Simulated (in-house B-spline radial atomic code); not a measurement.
# Lr¹⁰⁰⁺: symmetry-violating constants of one valence electron

Aim: for Lr¹⁰⁰⁺, one electron outside the core 1s2, the dipole amplitudes that the weak charge of the nucleus induces, the enhancement of an electron EDM and the field-shift constants, at three levels.

Method: Dirac-Hartree-Fock, RPA and Brueckner orbitals, sums over states, B-spline basis. Code: an in-house B-spline radial atomic code, version 1.

**1. What is computed**

```
element     : lawrencium (Z = 103)
charge      : +100
closed core : 1s2
nucleus     : mass number 266, rms radius 5.947 fm
```

**2. The run and its levels**

Settings of the run, as the program recorded them:

```ini
basis_form = 2
Z = 103
core_configuration = 1s2
rms_radius = 5.946506266393366
mass_number = 266
speed_of_light = 137.035999084
box_radius = 0.693
lmax = 6
intervals = 51
virtual_cutoff = 21218.0
```

On the command line:

```
python run_mb.py task.json out
```

The settings stand in task.json.

From the run's result record (rounded, not every field):

```text
status: converged
levels_used [hartree]:
  2s1/2: [-1611.406, -1611.416]
  3s1/2: [-680.4732, -680.4761]
  4s1/2: [-368.9868, -368.988]
  2p1/2: [-1599.305, -1599.343]
  3p1/2: [-677.3831, -677.3926]
  4p1/2: [-367.781, -367.7847]
  2p3/2: [-1324.202, -1324.213]
  3p3/2: [-595.2894, -595.2924]
  4p3/2: [-333.7401, -333.7413]
  3d3/2: [-594.4692, -594.4705]
  4d3/2: [-333.3902, -333.3908]
  5d3/2: [-212.196, -212.1963]
  3d5/2: [-575.5661, -575.567]
  4d5/2: [-325.3194, -325.3198]
  5d5/2: [-208.0062, -208.0064]
lowest_core_excitation [hartree]: 4649.06
```

It took 2.2 s on 1 thread of Intel Xeon Platinum 8375C at 2.90GHz (Ice Lake), shared host; peak memory 0.15 GiB.

Valence levels (eV):

```
state       DHF  Brueckner    shift
2s1/2  -43848.6   -43848.9   -0.292
3s1/2  -18516.6   -18516.7  -0.0808
4s1/2  -10040.6   -10040.7  -0.0325
2p1/2  -43519.3   -43520.3    -1.04
3p1/2  -18432.5   -18432.8   -0.259
4p1/2  -10007.8   -10007.9   -0.101
2p3/2  -36033.4   -36033.7   -0.314
3p3/2  -16198.7   -16198.7  -0.0812
4p3/2  -9081.53   -9081.56  -0.0326
```

**3. Weak-charge mixing**

The record's fields for this part:

```text
pnc:
  - ["3s1/2", "2s1/2", 0.22681, 0.2279, 0.22839]
  - ["3d3/2", "2s1/2", 0.40438, 0.40662, 0.40758]
  - ["3p1/2", "2p1/2", 0.14524, 0.14615, 0.14651]
  - ["2p3/2", "2p1/2", 0.58751, 0.59085, 0.59223]
  - ["4s1/2", "2s1/2", 0.099111, 0.09955, 0.099757]
```

Size of E1 per unit weak charge (10⁻¹¹ e bohr):

```
pair of states      DHF      RPA  Brueckner + RPA
 3s1/2 – 2s1/2   0.2268   0.2279           0.2284
 3d3/2 – 2s1/2   0.4044   0.4066           0.4076
 3p1/2 – 2p1/2   0.1452   0.1462           0.1465
 2p3/2 – 2p1/2   0.5875   0.5908           0.5922
 4s1/2 – 2s1/2  0.09911  0.09955          0.09976
```

**4. T-violating constants**

From the result record:

```text
edm:
  - ["2s1/2", 838.35, 843.62, 845.61, -6.3745, -6.4138, -6.4289]
  - ["3s1/2", 2818.6, 2835.3, 2841.4, -21.881, -22.007, -22.055]
  - ["2p1/2", -847.58, -852.9, -854.88, 6.4461, 6.4857, 6.5008]
  - ["3p1/2", -2833.5, -2850.3, -2856.5, 21.998, 22.125, 22.173]
```

Enhancement factor of the electron EDM:

```
state     DHF     RPA  Brueckner + RPA
2s1/2   838.4   843.6            845.6
3s1/2    2819    2835             2841
2p1/2  -847.6  -852.9           -854.9
3p1/2   -2834   -2850            -2856
```

**5. Response to the nuclear radius**

In the record:

```text
field_shift [state, GHz/fm^2 (three levels)]:
  - ["2s1/2", 559760.0, 556890.0, 556910.0]
  - ["3s1/2", 166840.0, 165960.0, 165960.0]
  - ["2p1/2", 89840.0, 81689.0, 81700.0]
  - ["3p1/2", 31347.0, 29060.0, 29063.0]
  - ["2p3/2", 1.0965, -2656.2, -2656.3]
  - ["3p3/2", 0.4462, -818.95, -818.96]
  - ["3d3/2", 0.0074472, -61.435, -61.437]
  - ["4d3/2", 0.0046629, -34.952, -34.954]
  - ["3d5/2", 1.3605e-06, -39.595, -39.596]
  - ["4d5/2", 7.2431e-07, -22.739, -22.739]
```

Field-shift constants (GHz/fm²):

```
state       DHF     RPA  Brueckner + RPA
2s1/2    559760  556890           556910
3s1/2    166840  165960           165960
2p1/2     89840   81689            81700
3p1/2     31347   29060            29063
2p3/2     1.097   -2656            -2656
3p3/2    0.4462  -819.0           -819.0
3d3/2  0.007447  -61.44           -61.44
4d3/2  0.004663  -34.95           -34.95
```

**6. What came out**

| quantity | value |
| --- | --- |
| E1 (3s1/2 – 2s1/2) per unit weak charge | 0.2284 × 10⁻¹¹ e bohr |
| EDM enhancement, 2s1/2 | 845.6 |
| atomic EDM per C_SP and nucleon, 2s1/2 | -6.429 × 10⁻²⁰ e cm |
| field shift, 2s1/2 | 556910 GHz/fm² |

In words: For 3s1/2 – 2s1/2 core polarisation (RPA) moves the amplitude by +0.48 % and the Brueckner orbitals by a further +0.22 %. The EDM enhancement of 2s1/2 is 846, so in that state the EDM exceeds the electron's own. These effects come from s and p1/2 electrons at the nucleus and grow steeply with Z. 2p3/2 has no density at the nucleus, so its DHF field shift is near zero; the RPA value, -2656 GHz/fm², comes from the core's response and has the opposite sign to that of the s states. Breit, QED, the neutron skin and higher orders are left out.
